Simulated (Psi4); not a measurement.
# wB97M-V/def2-SVP run of AlGeH4Cl (SMILES [Cl][AlH][GeH3])

Aim: the energy change on altering one bond length of AlGeH4Cl at wB97M-V/def2-SVP, from 2 runs. Input form: a Python script.

The results are computed with Psi4 1.11.

## 1. The structure to begin with

AlGeH4Cl has 7 atoms, charge 0, and is taken as a singlet. As SMILES, `[Cl][AlH][GeH3]`. Geometry: relaxed at PBE0-D4/def2-TZVP.

Bond lengths: Cl1–Al2 2.102 Å, Al2–Ge3 2.467 Å, Al2–H4 1.580 Å, Ge3–H5 1.540 Å, Ge3–H6 1.540 Å, Ge3–H7 1.540 Å. Angles: Cl1–Al2–Ge3 116.8°, Cl1–Al2–H4 116.5°, Ge3–Al2–H4 126.7°, Al2–Ge3–H5 111.0°, Al2–Ge3–H6 111.0°, Al2–Ge3–H7 112.3°, H5–Ge3–H6 107.2°, H5–Ge3–H7 107.6°, H6–Ge3–H7 107.6°.

## 2. A single-point energy at wB97M-V/def2-SVP

alclgeh4.xyz reads:

```xyz
7
AlClGeH4
Cl    -2.499300    -1.527200    -0.126900
Al    -0.425400    -1.314700     0.144500
Ge     0.501100     0.959800    -0.093300
H      0.379500    -2.632000     0.480000
H      0.225700     1.522500    -1.499900
H     -0.144000     1.926400     0.916800
H      2.023700     0.997300     0.133100
```

alclgeh4.py reads:

```python
import psi4

psi4.set_memory('2200 MB')
psi4.set_num_threads(1)
psi4.core.set_output_file('run.log', False)

with open('alclgeh4.xyz') as f:
    atoms = ''.join(f.readlines()[2:])
mol = psi4.geometry('0 1\n' + atoms + 'symmetry c1')

options = {'basis': 'def2-SVP', 'puream': True, 'e_convergence': 1e-09, 'd_convergence': 1e-08, 'scf_type': 'pk', 'dft_radial_points': 99, 'dft_spherical_points': 590}
psi4.set_options(options)

energy_value = psi4.energy('wb97m-v')
print(f'wb97m-v energy: {energy_value:.10f} Eh')
```

Run with:

```sh
$ python alclgeh4.py
```

run.log:

```text
[...]
  Running in c1 symmetry.
[...]
  Nuclear repulsion =  276.638620203239952
[...]
  Multiplicity = 1
[...]
  Nalpha       = 33
  Nbeta        = 33
[...]
    Number of basis functions: 88
[...]
   @RKS iter   1: -2780.00115509358102   -2.31472e+00   2.69383e-02 DIIS/ADIIS
[...]
   @RKS iter  12: -2781.44452662187132   -1.81899e-12   2.12988e-09 DIIS
[...]
    Orbital Energies [Eh]
    ---------------------
    Doubly Occupied:
       1A   -399.297899     2A   -101.827054     3A    -56.338195
       4A    -50.048011     5A    -44.466622     6A    -44.466517
       7A    -44.466484     8A     -9.628866     9A     -7.336986
      10A     -7.333859    11A     -7.332871    12A     -6.392927
      13A     -4.529687    14A     -4.529581    15A     -4.529360
      16A     -4.328673    17A     -2.848991    18A     -2.843926
      19A     -2.840994    20A     -1.324917    21A     -1.324843
      22A     -1.323228    23A     -1.322099    24A     -1.322060
      25A     -0.925746    26A     -0.669870    27A     -0.529582
      28A     -0.451566    29A     -0.438242    30A     -0.429691
      31A     -0.427094    32A     -0.426813    33A     -0.356954
[...]
  @RKS Final Energy: -2781.44452662187132
   => Energetics <=
    Nuclear Repulsion Energy =            276.6386202032399524
    One-Electron Energy =               -4421.0045049965192447
    Two-Electron Energy =                1462.4868278408562219
    DFT Exchange-Correlation Energy =     -99.8397493963391014
    Empirical Dispersion Energy =           0.0000000000000000
    VV10 Nonlocal Energy =                  0.2742797268908518
    Total Energy =                      -2781.4445266218713186
[...]
 Multipole Moments:
 ------------------------------------------------------------------------------------
     Multipole            Electronic (a.u.)      Nuclear  (a.u.)        Total (a.u.)
 ------------------------------------------------------------------------------------
 L = 1.  Multiply by 2.5417464519 to convert [e a0] to [Debye]
 Dipole X            :          3.2586947           -2.8520298            0.4066650
 Dipole Y            :          5.5276442           -5.5384974           -0.0108531
 Dipole Z            :         -0.4275025            0.4896396            0.0621371
 Magnitude           :                                                    0.4115279
[...]
```

On the terminal:

```text
wb97m-v energy: -2781.4445266219 Eh
```

Wall time 2 min (1 thread of AMD EPYC 7R43 (Zen 3), shared host); peak memory 1.3 GiB.

## 3. The distorted shape at the same level

alclgeh4.py reads:

```python
import psi4

psi4.set_memory('2200 MB')
psi4.set_num_threads(1)
psi4.core.set_output_file('psi4.out', False)

geom = psi4.geometry("""
0 1
Cl    -2.638288    -1.868407    -0.091227
Al    -0.564388    -1.655907     0.180173
Ge     0.501100     0.959800    -0.093300
H      0.240512    -2.973207     0.515673
H      0.225700     1.522500    -1.499900
H     -0.144000     1.926400     0.916800
H      2.023700     0.997300     0.133100
symmetry c1
no_reorient
no_com
""")

options = {'reference': 'rks', 'puream': True, 'e_convergence': 1e-09, 'd_convergence': 1e-08, 'scf_type': 'pk', 'dft_radial_points': 99, 'dft_spherical_points': 590}
psi4.set_options(options)

e_tot = psi4.energy("wb97m-v/def2-SVP", molecule=geom)
print(f'wb97m-v/def2-SVP energy: {e_tot:.10f} Eh')
```

Run with:

```sh
$ python alclgeh4.py
```

psi4.out:

```text
[...]
  Running in c1 symmetry.
[...]
  Nuclear repulsion =  257.866592709693634
[...]
  Multiplicity = 1
[...]
  Nalpha       = 33
  Nbeta        = 33
[...]
    Number of basis functions: 88
[...]
   @RKS iter   1: -2779.93387793111560   -2.43083e+00   2.69911e-02 DIIS/ADIIS
[...]
   @RKS iter  11: -2781.42787517450051   -2.86491e-11   9.48755e-09 DIIS
[...]
    Orbital Energies [Eh]
    ---------------------
    Doubly Occupied:
       1A   -399.298526     2A   -101.830780     3A    -56.352549
       4A    -50.047603     5A    -44.466525     6A    -44.466032
       7A    -44.466017     8A     -9.632566     9A     -7.340765
      10A     -7.337504    11A     -7.336538    12A     -6.392866
      13A     -4.529866    14A     -4.529272    15A     -4.529213
      16A     -4.340116    17A     -2.860386    18A     -2.855414
      19A     -2.852642    20A     -1.324390    21A     -1.324342
      22A     -1.322774    23A     -1.321638    24A     -1.321617
      25A     -0.928938    26A     -0.657551    27A     -0.532201
      28A     -0.451080    29A     -0.434068    30A     -0.429222
      31A     -0.428448    32A     -0.426869    33A     -0.336773
[...]
  @RKS Final Energy: -2781.42787517450051
   => Energetics <=
    Nuclear Repulsion Energy =            257.8665927096936343
    One-Electron Energy =               -4383.3596087744444958
    Two-Electron Energy =                1443.5921646052997858
    DFT Exchange-Correlation Energy =     -99.8019024952992879
    Empirical Dispersion Energy =           0.0000000000000000
    VV10 Nonlocal Energy =                  0.2748787802491256
    Total Energy =                      -2781.4278751745009686
[...]
 Multipole Moments:
 ------------------------------------------------------------------------------------
     Multipole            Electronic (a.u.)      Nuclear  (a.u.)        Total (a.u.)
 ------------------------------------------------------------------------------------
 L = 1.  Multiply by 2.5417464519 to convert [e a0] to [Debye]
 Dipole X            :         64.2415797          -63.8856461            0.3559336
 Dipole Y            :         39.7247386          -39.8791115           -0.1543729
 Dipole Z            :          4.1006678           -4.0223520            0.0783159
 Magnitude           :                                                    0.3957943
[...]
```

Standard output:

```text
wb97m-v/def2-SVP energy: -2781.4278751745 Eh
```

It took 1.8 min on 1 thread of AMD EPYC 7R43 (Zen 3), shared host; peak memory 1.2 GiB.

## 4. Results

At wB97M-V/def2-SVP:

```
                                                           quantity           value
                                          first shape: total energy  -2781.44453 Eh
                                         first shape: dipole moment          1.05 D
                                           first shape: HOMO energy        -9.71 eV
                                           first shape: LUMO energy        -0.17 eV
                                         first shape: HOMO–LUMO gap         9.55 eV
                                      distorted shape: total energy  -2781.42788 Eh
                                     distorted shape: dipole moment          1.01 D
                                       distorted shape: HOMO energy        -9.16 eV
                                       distorted shape: LUMO energy        -0.16 eV
                                     distorted shape: HOMO–LUMO gap         9.00 eV
energy change with the Al2–Ge3 bond stretched from 2.467 to 2.838 Å        0.453 eV
```

What this shows: With the Al2–Ge3 bond stretched from 2.467 to 2.838 Å the energy rises by 0.45 eV (43.7 kJ/mol). The first shape isn't relaxed at this level, so the change isn't measured from a minimum.
